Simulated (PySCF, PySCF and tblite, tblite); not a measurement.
# C6H5NO2: a path driven as rotation about a bond, and NMR exchange, part 2 of 2

PySCF and tblite. Atoms count from 0. Earlier steps stand in the parts before.

### Step 9. The path in numbers

Job settings and geometry (Å):

```
{"job": {"smiles": "C#C/C=N/C(=C)OC=O", "charge": 0, "mult": 1, "motion": "rotation", "what": "imine", "atoms": [2, 3], "drives": [{"terms": [["t", [1, 2, 3, 4], 0.5], ["t", [10, 2, 3, 4], 0.5]], "by": 180, "n": 12}], "study": "path", "level": {"kind": "nmr", "xc": "PBE0", "basis": "pcSseg-1", "solvent": "tetrahydrofuran"}, "fields": [90, 300, 700], "first": 1, "seed": 398, "kind": "path"}, "charge": 0, "multiplicity": 1}
C      3.892771     0.213784    -0.865992
C      2.714429     0.263204    -0.631307
C      1.331920     0.366465    -0.392883
N      0.745354    -0.463653     0.375730
C     -0.589021    -0.427202     0.652132
C     -1.113059    -1.338838     1.473573
O     -1.307756     0.603878     0.012750
C     -2.592362     0.854214     0.196655
O     -3.375043     0.295023     0.902262
H      4.922557     0.159462    -1.062269
H      0.831347     1.192965    -0.909208
H     -0.455113    -2.075935     1.894795
H     -2.154586    -1.363128     1.730121
H     -2.852115     1.719289    -0.442493
```

Log:

```text
stationary points (kcal/mol above the start)
  n  kind          group   xTB      DFT    lowest mode
  0  minimum      C1       0.00     0.00      10.7
  1  saddle       C1      14.73    23.91    -280.1
  2  minimum      C1       2.17     3.68      28.3

GFN2-xTB energies: T/K, barrier G, reaction G (kcal/mol), k forward, k back (1/s)
 150.00    14.09     2.79   9.16e-09   0.000106
 200.00    14.16     2.87    0.00139        1.9
 250.00    14.24     2.96       1.84        707
 298.15    14.33     3.04        196   3.33e+04
 350.00    14.42     3.14   7.22e+03   6.58e+05
 400.00    14.52     3.23   9.75e+04   5.68e+06
 500.00    14.73     3.42    3.8e+06   1.19e+08

PBE0/pcSseg-1 + D3(BJ), IEF-PCM tetrahydrofuran energies: T/K, barrier G, reaction G (kcal/mol), k forward, k back (1/s)
 150.00    23.27     4.30   3.85e-22   7.08e-16
 200.00    23.35     4.38   1.29e-13   7.88e-09
 250.00    23.43     4.47   1.73e-08   0.000139
 298.15    23.51     4.55   3.65e-05     0.0794
 350.00    23.60     4.65     0.0134       10.7
 400.00    23.70     4.74      0.939        366
 500.00    23.91     4.93        368   5.28e+04
```

Barriers by level (kcal/mol; entropies in cal/(mol K)). Zero-point and thermal terms come from xTB in every row. ΔG‡ leaves symmetry out; the rate counts one path; effective ΔG‡, where given, is the barrier that would give that rate by Eyring's equation alone:

```
                                          level    ΔE‡  with zero-point    ΔH‡   ΔS‡  ΔG‡ (298 K)  ΔE of reaction  k at 298 K (1/s)  effective ΔG‡
                                       GFN2-xTB  14.73            13.94  13.74  -2.0        14.33            2.17             2e+02          14.33
PBE0/pcSseg-1 + D3(BJ), IEF-PCM tetrahydrofuran  23.91            23.13  22.92  -2.0        23.51            3.68           3.6e-05          23.51
```

Sites that the driver pairs across this motion, and where their lines would merge (no couplings; faster rotations or exchange between molecules can average them sooner):

```
 nucleus        sites: shielding (ppm)  proton frequency (MHz)  spread (Hz)  coalescence (K)  lines at 298 K
$^{13}$C      C5: 67.4; C5 (end): 86.8                     700         3419        not given               –
$^{17}$O      O6: 93.4; O6 (end): 74.4                     700         1809        not given               –
$^{13}$C    C1: 100.3; C1 (end): 107.6                     700         1286        not given               –
$^{17}$O   O8: -101.6; O8 (end): -89.6                     700         1142        not given               –
 $^{1}$H  H12: 24.75; H12 (end): 26.25                     700         1050        not given               –
$^{15}$N  N3: -107.0; N3 (end): -117.6                     700          755        not given               –
$^{13}$C      C2: 43.2; C2 (end): 38.9                     700          750        not given               –
$^{13}$C      C0: 87.3; C0 (end): 83.6                     700          649        not given               –
```

A dash: the driver gave no coalescence for this row (it judged the minor form too scarce).

Rows that set an atom against itself at the end compare its shielding in the two forms.

Lines of quadrupolar nuclei are broad, so their coalescence could hardly be seen.

### Step 10. Shieldings, start: PBE0/STO-3G in tetrahydrofuran

Job settings and geometry (Å):

```
{"job": {"kind": "nmr", "xc": "PBE0", "basis": "STO-3G", "solvent": "tetrahydrofuran", "pop": false}, "charge": 0, "multiplicity": 1}
C      3.892771     0.213784    -0.865992
C      2.714429     0.263204    -0.631307
C      1.331920     0.366465    -0.392883
N      0.745354    -0.463653     0.375730
C     -0.589021    -0.427202     0.652132
C     -1.113059    -1.338838     1.473573
O     -1.307756     0.603878     0.012750
C     -2.592362     0.854214     0.196655
O     -3.375043     0.295023     0.902262
H      4.922557     0.159462    -1.062269
H      0.831347     1.192965    -0.909208
H     -0.455113    -2.075935     1.894795
H     -2.154586    -1.363128     1.730121
H     -2.852115     1.719289    -0.442493
```

Log:

```text
coarse grid: 12856 points
cycle   1  E = -430.4259158634  dE =  2.224e+00  |g| = 7.847e-01  |ddm| = 5.633e+00
cycle   2  E = -430.1366552375  dE =  2.893e-01  |g| = 1.346e+00  |ddm| = 2.408e+00
cycle   3  E = -430.6093209244  dE = -4.727e-01  |g| = 2.614e-01  |ddm| = 1.629e+00
cycle   4  E = -430.6282309444  dE = -1.891e-02  |g| = 5.100e-02  |ddm| = 3.723e-01
cycle   5  E = -430.6289166328  dE = -6.857e-04  |g| = 1.614e-02  |ddm| = 7.136e-02
cycle   6  E = -430.6289981969  dE = -8.156e-05  |g| = 2.813e-03  |ddm| = 2.199e-02
cycle   7  E = -430.6289998609  dE = -1.664e-06  |g| = 1.605e-03  |ddm| = 4.251e-03
final grid: 127520 points
cycle   8  E = -430.5852292999  dE = -4.684e-06  |g| = 8.121e-03  |ddm| = 2.132e-02
cycle   9  E = -430.5852075070  dE =  2.179e-05  |g| = 1.197e-02  |ddm| = 2.247e-02
cycle  10  E = -430.5852471756  dE = -3.967e-05  |g| = 2.086e-03  |ddm| = 1.422e-02
cycle  11  E = -430.5852484345  dE = -1.259e-06  |g| = 3.010e-04  |ddm| = 2.499e-03
cycle  12  E = -430.5852484574  dE = -2.293e-08  |g| = 1.178e-04  |ddm| = 4.588e-04
cycle  13  E = -430.5852484614  dE = -4.041e-09  |g| = 1.956e-05  |ddm| = 1.547e-04
cycle  14  E = -430.5852484615  dE = -5.900e-11  |g| = 1.638e-05  |ddm| = 4.380e-05
converged SCF energy = -430.5852484615

GIAO shielding tensors (ppm)
atom      isotropic    diamagn.    paramagn.     s11        s22        s33       span
  0 C      150.921     264.207    -113.287    123.413    125.447    203.902     80.489
  1 C      172.386     263.859     -91.473    109.209    118.592    289.356    180.147
  2 C      126.317     252.418    -126.101     53.775    132.431    192.746    138.971
  3 N       17.635     314.585    -296.949   -324.385     54.208    323.082    647.467
  4 C      109.931     256.972    -147.041     51.483    125.502    152.808    101.325
  5 C      136.743     253.891    -117.148     66.561    128.920    214.747    148.186
  6 O      215.933     383.084    -167.151     95.786    165.876    386.137    290.351
  7 C      126.170     254.979    -128.809     36.525    152.901    189.084    152.559
  8 O      -39.249     384.011    -423.260   -400.414   -152.587    435.255    835.670
  9 H       28.757      30.336      -1.579     25.067     25.787     35.418     10.351
 10 H       25.265      31.152      -5.887     21.558     25.588     28.648      7.091
 11 H       26.951      30.962      -4.011     24.724     26.189     29.941      5.217
 12 H       26.562      30.969      -4.407     23.339     26.392     29.956      6.617
 13 H       24.364      28.492      -4.128     21.998     22.753     28.341      6.343
```

Run time: 15 s. Hardware: 1 thread of Intel Xeon at 2.50GHz, shared host; peak memory 0.57 GiB.

In short: HOMO -5.06 eV, LUMO 0.37 eV; dipole 1.61 D.

The input is unsound on purpose (minimal basis), so these values are not to be used.

### Step 11. Single-point energy, saddle of leg 1: PBE0/STO-3G in tetrahydrofuran

Job settings and geometry (Å):

```
{"job": {"kind": "sp", "xc": "PBE0", "basis": "STO-3G", "solvent": "tetrahydrofuran", "pop": false}, "charge": 0, "multiplicity": 1}
C      3.748366    -0.257657    -1.023260
C      2.736507     0.276180    -0.654112
C      1.541661     0.921025    -0.244022
N      0.465669     0.318695    -0.064448
C     -0.683975    -0.286109     0.130419
C     -0.877303    -1.339627     0.933923
O     -1.738327     0.300560    -0.614307
C     -2.864636     0.644436    -0.012798
O     -3.144185     0.546171     1.142254
H      4.635380    -0.723012    -1.339707
H      1.627381     2.003623    -0.084923
H     -0.043761    -1.789045     1.438343
H     -1.864600    -1.682398     1.173779
H     -3.538177     1.067155    -0.781141
```

Log:

```text
coarse grid: 12856 points
cycle   1  E = -430.3745411156  dE =  2.334e+00  |g| = 8.012e-01  |ddm| = 5.689e+00
cycle   2  E = -430.0754112323  dE =  2.991e-01  |g| = 1.359e+00  |ddm| = 2.512e+00
cycle   3  E = -430.5605600603  dE = -4.851e-01  |g| = 2.928e-01  |ddm| = 1.723e+00
cycle   4  E = -430.5850209369  dE = -2.446e-02  |g| = 5.399e-02  |ddm| = 4.221e-01
cycle   5  E = -430.5857486886  dE = -7.278e-04  |g| = 2.317e-02  |ddm| = 8.239e-02
cycle   6  E = -430.5859062967  dE = -1.576e-04  |g| = 4.001e-03  |ddm| = 3.059e-02
cycle   7  E = -430.5859110727  dE = -4.776e-06  |g| = 1.706e-03  |ddm| = 8.271e-03
final grid: 127520 points
cycle   8  E = -430.5423057361  dE = -5.649e-06  |g| = 8.099e-03  |ddm| = 2.212e-02
cycle   9  E = -430.5422883080  dE =  1.743e-05  |g| = 1.127e-02  |ddm| = 2.283e-02
cycle  10  E = -430.5423239675  dE = -3.566e-05  |g| = 2.004e-03  |ddm| = 1.417e-02
cycle  11  E = -430.5423251368  dE = -1.169e-06  |g| = 2.807e-04  |ddm| = 2.580e-03
cycle  12  E = -430.5423251573  dE = -2.056e-08  |g| = 1.095e-04  |ddm| = 4.223e-04
cycle  13  E = -430.5423251606  dE = -3.266e-09  |g| = 2.824e-05  |ddm| = 1.450e-04
cycle  14  E = -430.5423251608  dE = -1.874e-10  |g| = 1.565e-05  |ddm| = 5.033e-05
converged SCF energy = -430.5423251608
```

It took 7.5 s on 1 thread of Intel Xeon at 2.50GHz, shared host; peak memory 0.57 GiB.

Key values: HOMO -4.11 eV, LUMO 0.46 eV; dipole 2.34 D.

The input is unsound on purpose (minimal basis), so these values are not to be used.

### Step 12. Shieldings, end: PBE0/STO-3G in tetrahydrofuran

Job settings and geometry (Å):

```
{"job": {"kind": "nmr", "xc": "PBE0", "basis": "STO-3G", "solvent": "tetrahydrofuran", "pop": false}, "charge": 0, "multiplicity": 1}
C      3.022197    -0.818742    -0.540919
C      2.352113     0.123423    -0.209229
C      1.569772     1.245821     0.150634
N      0.313016     1.299048     0.306476
C     -0.545393     0.228634     0.281378
C     -0.361123    -0.949840     0.876108
O     -1.723656     0.588320    -0.377308
C     -2.914640     0.265692     0.104815
O     -3.170821    -0.342543     1.097927
H      3.611563    -1.640133    -0.825536
H      2.112713     2.177981     0.279455
H      0.570024    -1.165408     1.366613
H     -1.141095    -1.684726     0.933964
H     -3.672869     0.672681    -0.587809
```

Log:

```text
coarse grid: 12856 points
cycle   1  E = -430.4179028777  dE =  2.234e+00  |g| = 7.913e-01  |ddm| = 5.636e+00
cycle   2  E = -430.1143292062  dE =  3.036e-01  |g| = 1.362e+00  |ddm| = 2.465e+00
cycle   3  E = -430.6031684304  dE = -4.888e-01  |g| = 2.714e-01  |ddm| = 1.682e+00
cycle   4  E = -430.6238855382  dE = -2.072e-02  |g| = 5.638e-02  |ddm| = 3.954e-01
cycle   5  E = -430.6246215067  dE = -7.360e-04  |g| = 2.662e-02  |ddm| = 8.553e-02
cycle   6  E = -430.6248353887  dE = -2.139e-04  |g| = 3.057e-03  |ddm| = 3.376e-02
cycle   7  E = -430.6248380966  dE = -2.708e-06  |g| = 1.329e-03  |ddm| = 5.714e-03
final grid: 127520 points
cycle   8  E = -430.5809788356  dE = -5.701e-06  |g| = 7.746e-03  |ddm| = 2.150e-02
cycle   9  E = -430.5809640337  dE =  1.480e-05  |g| = 1.061e-02  |ddm| = 2.147e-02
cycle  10  E = -430.5809956818  dE = -3.165e-05  |g| = 1.749e-03  |ddm| = 1.313e-02
cycle  11  E = -430.5809965600  dE = -8.782e-07  |g| = 2.758e-04  |ddm| = 2.295e-03
cycle  12  E = -430.5809965802  dE = -2.027e-08  |g| = 9.933e-05  |ddm| = 4.100e-04
cycle  13  E = -430.5809965829  dE = -2.681e-09  |g| = 2.565e-05  |ddm| = 1.294e-04
cycle  14  E = -430.5809965831  dE = -1.296e-10  |g| = 1.655e-05  |ddm| = 4.584e-05
converged SCF energy = -430.5809965831

GIAO shielding tensors (ppm)
atom      isotropic    diamagn.    paramagn.     s11        s22        s33       span
  0 C      152.894     265.168    -112.273    120.201    130.122    208.359     88.158
  1 C      174.903     265.993     -91.090    113.597    119.145    291.966    178.369
  2 C      125.565     250.500    -124.934     54.379    131.139    191.178    136.798
  3 N       12.152     314.644    -302.492   -312.101     41.375    307.181    619.283
  4 C      110.457     258.985    -148.527     54.251    119.817    157.304    103.052
  5 C      150.371     257.497    -107.126     85.673    144.366    221.074    135.402
  6 O      210.349     378.932    -168.583     83.292    200.911    346.844    263.552
  7 C      126.382     253.694    -127.311     35.361    154.057    189.729    154.368
  8 O      -31.970     384.638    -416.609   -379.643   -145.817    429.549    809.192
  9 H       28.922      30.877      -1.955     25.099     25.580     36.086     10.987
 10 H       24.948      27.635      -2.687     22.510     24.271     28.061      5.551
 11 H       27.767      34.943      -7.176     24.634     28.047     30.619      5.984
 12 H       27.994      33.585      -5.591     24.681     27.524     31.777      7.097
 13 H       24.524      27.413      -2.889     22.413     22.745     28.414      6.001
```

Wall time 14 s (1 thread of Intel Xeon at 2.50GHz, shared host); peak memory 0.57 GiB.

In short: HOMO -4.87 eV, LUMO 0.49 eV; dipole 2.55 D.

The input is unsound on purpose (minimal basis), so these values are not to be used.

### Step 13. Second level: PBE0/STO-3G + D3(BJ), IEF-PCM tetrahydrofuran

Job settings and geometry (Å):

```
{"job": {"smiles": "C#C/C=N/C(=C)OC=O", "charge": 0, "mult": 1, "motion": "rotation", "what": "imine", "atoms": [2, 3], "drives": [{"terms": [["t", [1, 2, 3, 4], 0.5], ["t", [10, 2, 3, 4], 0.5]], "by": 180, "n": 12}], "study": "path", "level": {"kind": "nmr", "xc": "PBE0", "basis": "STO-3G", "solvent": "tetrahydrofuran", "bad": "minimal basis"}, "fields": [90, 300, 700], "first": 1, "seed": 398, "kind": "pathvar"}, "charge": 0, "multiplicity": 1}
C      3.892771     0.213784    -0.865992
C      2.714429     0.263204    -0.631307
C      1.331920     0.366465    -0.392883
N      0.745354    -0.463653     0.375730
C     -0.589021    -0.427202     0.652132
C     -1.113059    -1.338838     1.473573
O     -1.307756     0.603878     0.012750
C     -2.592362     0.854214     0.196655
O     -3.375043     0.295023     0.902262
H      4.922557     0.159462    -1.062269
H      0.831347     1.192965    -0.909208
H     -0.455113    -2.075935     1.894795
H     -2.154586    -1.363128     1.730121
H     -2.852115     1.719289    -0.442493
```

Log:

```text
stationary points (kcal/mol above the start)
  n  kind          group   xTB      DFT    lowest mode
  0  minimum      C1       0.00     0.00      10.7
  1  saddle       C1      14.73    27.02    -280.1
  2  minimum      C1       2.17     2.15      28.3

GFN2-xTB energies: T/K, barrier G, reaction G (kcal/mol), k forward, k back (1/s)
 150.00    14.09     2.79   9.16e-09   0.000106
 200.00    14.16     2.87    0.00139        1.9
 250.00    14.24     2.96       1.84        707
 298.15    14.33     3.04        196   3.33e+04
 350.00    14.42     3.14   7.22e+03   6.58e+05
 400.00    14.52     3.23   9.75e+04   5.68e+06
 500.00    14.73     3.42    3.8e+06   1.19e+08

PBE0/pcSseg-1 + D3(BJ), IEF-PCM tetrahydrofuran energies: T/K, barrier G, reaction G (kcal/mol), k forward, k back (1/s)
 150.00    23.27     4.30   3.85e-22   7.08e-16
 200.00    23.35     4.38   1.29e-13   7.88e-09
 250.00    23.43     4.47   1.73e-08   0.000139
 298.15    23.51     4.55   3.65e-05     0.0794
 350.00    23.60     4.65     0.0134       10.7
 400.00    23.70     4.74      0.939        366
 500.00    23.91     4.93        368   5.28e+04

PBE0/STO-3G + D3(BJ), IEF-PCM tetrahydrofuran energies: T/K, barrier G, reaction G (kcal/mol), k forward, k back (1/s)
 150.00    26.39     2.77   1.12e-26    1.2e-22
 200.00    26.46     2.85   5.11e-17   6.59e-14
 250.00    26.54     2.93    3.3e-11   1.21e-08
 298.15    26.62     3.02   1.91e-07   3.12e-05
 350.00    26.71     3.11   0.000152     0.0134
 400.00    26.81     3.21     0.0187       1.06
 500.00    27.02     3.40       16.1        491
```

This level is unsound on purpose: minimal basis. Its values are not to be used.

Barriers by level (kcal/mol; entropies in cal/(mol K)). Zero-point and thermal terms come from xTB in every row. ΔG‡ leaves symmetry out; the rate counts one path; effective ΔG‡, where given, is the barrier that would give that rate by Eyring's equation alone:

```
                                          level    ΔE‡  with zero-point    ΔH‡   ΔS‡  ΔG‡ (298 K)  ΔE of reaction  k at 298 K (1/s)  effective ΔG‡
                                       GFN2-xTB  14.73            13.94  13.74  -2.0        14.33            2.17             2e+02          14.33
PBE0/pcSseg-1 + D3(BJ), IEF-PCM tetrahydrofuran  23.91            23.13  22.92  -2.0        23.51            3.68           3.6e-05          23.51
  PBE0/STO-3G + D3(BJ), IEF-PCM tetrahydrofuran  27.02            26.24  26.04  -2.0        26.62            2.15           1.9e-07          26.62
```

### Step 14. Summary of results

What follows sums up all 2 parts.

```
                                                 quantity                               value
barrier (PBE0/pcSseg-1 + D3(BJ), IEF-PCM tetrahydrofuran)  ΔE‡ 23.9, ΔG‡(298 K) 23.5 kcal/mol
                                       barrier (GFN2-xTB)                   ΔE‡ 14.7 kcal/mol
                                            rate at 298 K                         3.6e-05 s⁻¹
                                          end of the path         3.7 kcal/mol from the start
                  stages that failed or stayed incomplete                                   1
```

The saddle has a nearly straight angle, C2–N3–C4 (179°), which it lacks at the start: the motion passes through an in-plane inversion or a T-shaped form rather than a plain rotation or pyramidal inversion. The barrier is 23.9 kcal/mol at the DFT level (xTB: 14.7); with thermal terms and the count of paths the DFT value gives a rate of 3.6e-05 s⁻¹ at 298 K. An error of 1.4 kcal/mol changes that rate tenfold.
